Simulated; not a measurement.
**C2F6 (hexafluoroethane) at RPA@PBE0/6-31G(d) (spherical functions)**

Aim: the energy change on altering one bond length of C2F6 (hexafluoroethane) at RPA@PBE0/6-31G* (spherical functions), from 2 runs. 

Program for the calculation: unnamed code.

48 further runs of the same task are left out: 10 that didn't finish, 38 set aside as unsound or not needed. Runs told in other sessions of the task aren't counted.

**1. Starting point**

The species is C2F6 (8 atoms), meant as a singlet with charge 0. As SMILES, `FC(F)(F)C(F)(F)F`. Geometry: relaxed at PBE0-D4/def2-TZVP.

Bond lengths: F1–C2 1.325 Å, C2–F3 1.325 Å, C2–F4 1.325 Å, C2–C5 1.549 Å, C5–F6 1.325 Å, C5–F7 1.325 Å, C5–F8 1.325 Å. Some angles: F1–C2–F3 109.1°, F1–C2–F4 109.1°, F1–C2–C5 109.8°, F3–C2–F4 109.1°, F3–C2–C5 109.8°, F4–C2–C5 109.8°, C2–C5–F6 109.8°, C2–C5–F7 109.8°, C2–C5–F8 109.8°, F6–C5–F7 109.1°.

**2. The energy at RPA@PBE0/6-31G(d) (spherical functions)**

Input file job.yaml:

```yaml
crystal:
  periodic: [false, false, false]
  atoms:
    - {symbol: F, position_ang: [1.065570, -0.767260, 1.152000]}
    - {symbol: C, position_ang: [0.662650, -0.397300, -0.054910]}
    - {symbol: F, position_ang: [1.596070, 0.361280, -0.610920]}
    - {symbol: F, position_ang: [0.478560, -1.476610, -0.801220]}
    - {symbol: C, position_ang: [-0.662670, 0.397270, 0.054890]}
    - {symbol: F, position_ang: [-0.477000, 1.479670, 0.796360]}
    - {symbol: F, position_ang: [-1.068680, 0.762200, -1.152500]}
    - {symbol: F, position_ang: [-1.594500, -0.359250, 0.616310]}
basis:
  gaussian:
    orbitals: 6-31G_st_-spherical.json
total_charge: 0
hamiltonian:
  xc: pbe0
correlation:
  method: rpa
  frozen_orbitals: {C: 1, F: 1}
accuracy: high
```

The basis set 6-31G* is read from a file made from the Basis Set Exchange's data (not shown).

Run with:

```sh
$ dft run job.yaml --threads 1 --pin off --max-ram 3480MiB --events-out events.jsonl --progress --plain --runs-dir runs
```

Log:

```text
Warning: RAYON_NUM_THREADS=1 ignored (pool sized by the plan → 1); use --threads N
Functional definition: PBE0
  name "PBE0"
  parameter a = 0.25
  parameter kappa = 0.804
  parameter beta = 0.06672455060314922
  exchange = (1 - a)*pbe_x(kappa = kappa, mu = beta*pi^2/3) + a*exact_x
  correlation = pbe_c(beta = beta)
2589 factors; integrals over basis functions are off by at most 3.2e-9 eV
mean field evaluation 1: about -18353.5688 eV, gradient 5.0e1 eV
mean field evaluation 2: about -18353.8083 eV, gradient 5.0e1 eV
mean field evaluation 4: about -18357.3508 eV, gradient 2.4e0 eV
mean field evaluation 8: about -18357.3709 eV, gradient 1.1e-1 eV
mean field evaluation 16: about -18357.3709 eV, gradient 8.2e-6 eV
mean field -18357.37087480 eV, -674.6209365760 hartree, gradient 5.7e-9 eV, S^2 0.000000; 0 other end points of the search recorded, 0 dependent functions left out
8 core orbitals not correlated: weight in the atoms' cores, before any rotation towards them, 1.000 or more for the frozen orbitals, at most 0.000 for the correlated occupied ones
reference -18295.17025147 eV, -672.3351058297 hartree; 25, 25 occupied and 79, 79 virtual orbitals, 2589 factors
Total energy: -18340.32764040 eV, -673.9946092641 hartree
```

It took 27 s on 1 thread of Arm Neoverse V1, shared host; peak memory 0.48 GiB.

**3. The distorted shape at the same level**

Input file run.yaml:

```yaml
crystal:
  periodic: [false, false, false]
  atoms:
    - {symbol: F, position_ang: [1.157617, -0.227594, 1.525163]}
    - {symbol: C, position_ang: [0.754697, 0.142366, 0.318253]}
    - {symbol: F, position_ang: [1.688117, 0.900946, -0.237757]}
    - {symbol: F, position_ang: [0.478560, -1.476610, -0.801220]}
    - {symbol: C, position_ang: [-0.570623, 0.936936, 0.428053]}
    - {symbol: F, position_ang: [-0.384953, 2.019336, 1.169523]}
    - {symbol: F, position_ang: [-0.976633, 1.301866, -0.779337]}
    - {symbol: F, position_ang: [-1.502453, 0.180416, 0.989473]}
basis:
  gaussian:
    orbitals: 6-31G_st_-spherical.json
hamiltonian:
  xc: {name: PBE0}
correlation:
  method: rpa
  frozen_orbitals: {C: 1, F: 1}
accuracy: high
```

The basis set 6-31G* is read from a file made from the Basis Set Exchange's data (not shown).

Run with:

```sh
$ dft run run.yaml --threads 1 --pin off --max-ram 3480MiB --events-out events.jsonl --progress --plain --runs-dir runs
```

Log (excerpt; [...] marks lines left out):

```text
Warning: RAYON_NUM_THREADS=1 ignored (pool sized by the plan → 1); use --threads N
[... 2 set-up lines as earlier in the session ...]
[...]
2551 factors; integrals over basis functions are off by at most 3.2e-9 eV
[...]
mean field -18354.23836762 eV, -674.5058190604 hartree, gradient 8.9e-8 eV, S^2 0.000000; 0 other end points of the search recorded, 0 dependent functions left out
8 core orbitals not correlated: weight in the atoms' cores, before any rotation towards them, 1.000 or more for the frozen orbitals, at most 0.000 for the correlated occupied ones
reference -18290.94571039 eV, -672.1798568087 hartree; 25, 25 occupied and 79, 79 virtual orbitals, 2551 factors
Total energy: -18337.45920525 eV, -673.8891962165 hartree
```

It took 30 s on 1 thread of Arm Neoverse V1, shared host; peak memory 0.56 GiB.

**4. Results**

Level: RPA@PBE0/6-31G* (spherical functions), 8 core orbitals frozen.

| quantity | value |
| --- | --- |
| first shape: total energy | -673.99461 Eh |
| first shape: RPA correlation energy (valence) | -1659.5 mEh |
| distorted shape: total energy | -673.88920 Eh |
| distorted shape: RPA correlation energy (valence) | -1709.3 mEh |
| energy change with the C2–F4 bond stretched from 1.325 to 1.988 Å | 2.868 eV |

**Reading.** With the C2–F4 bond stretched from 1.325 to 1.988 Å the energy rises by 2.87 eV (277 kJ/mol). The first shape isn't relaxed at this level, so the change isn't measured from a minimum. 
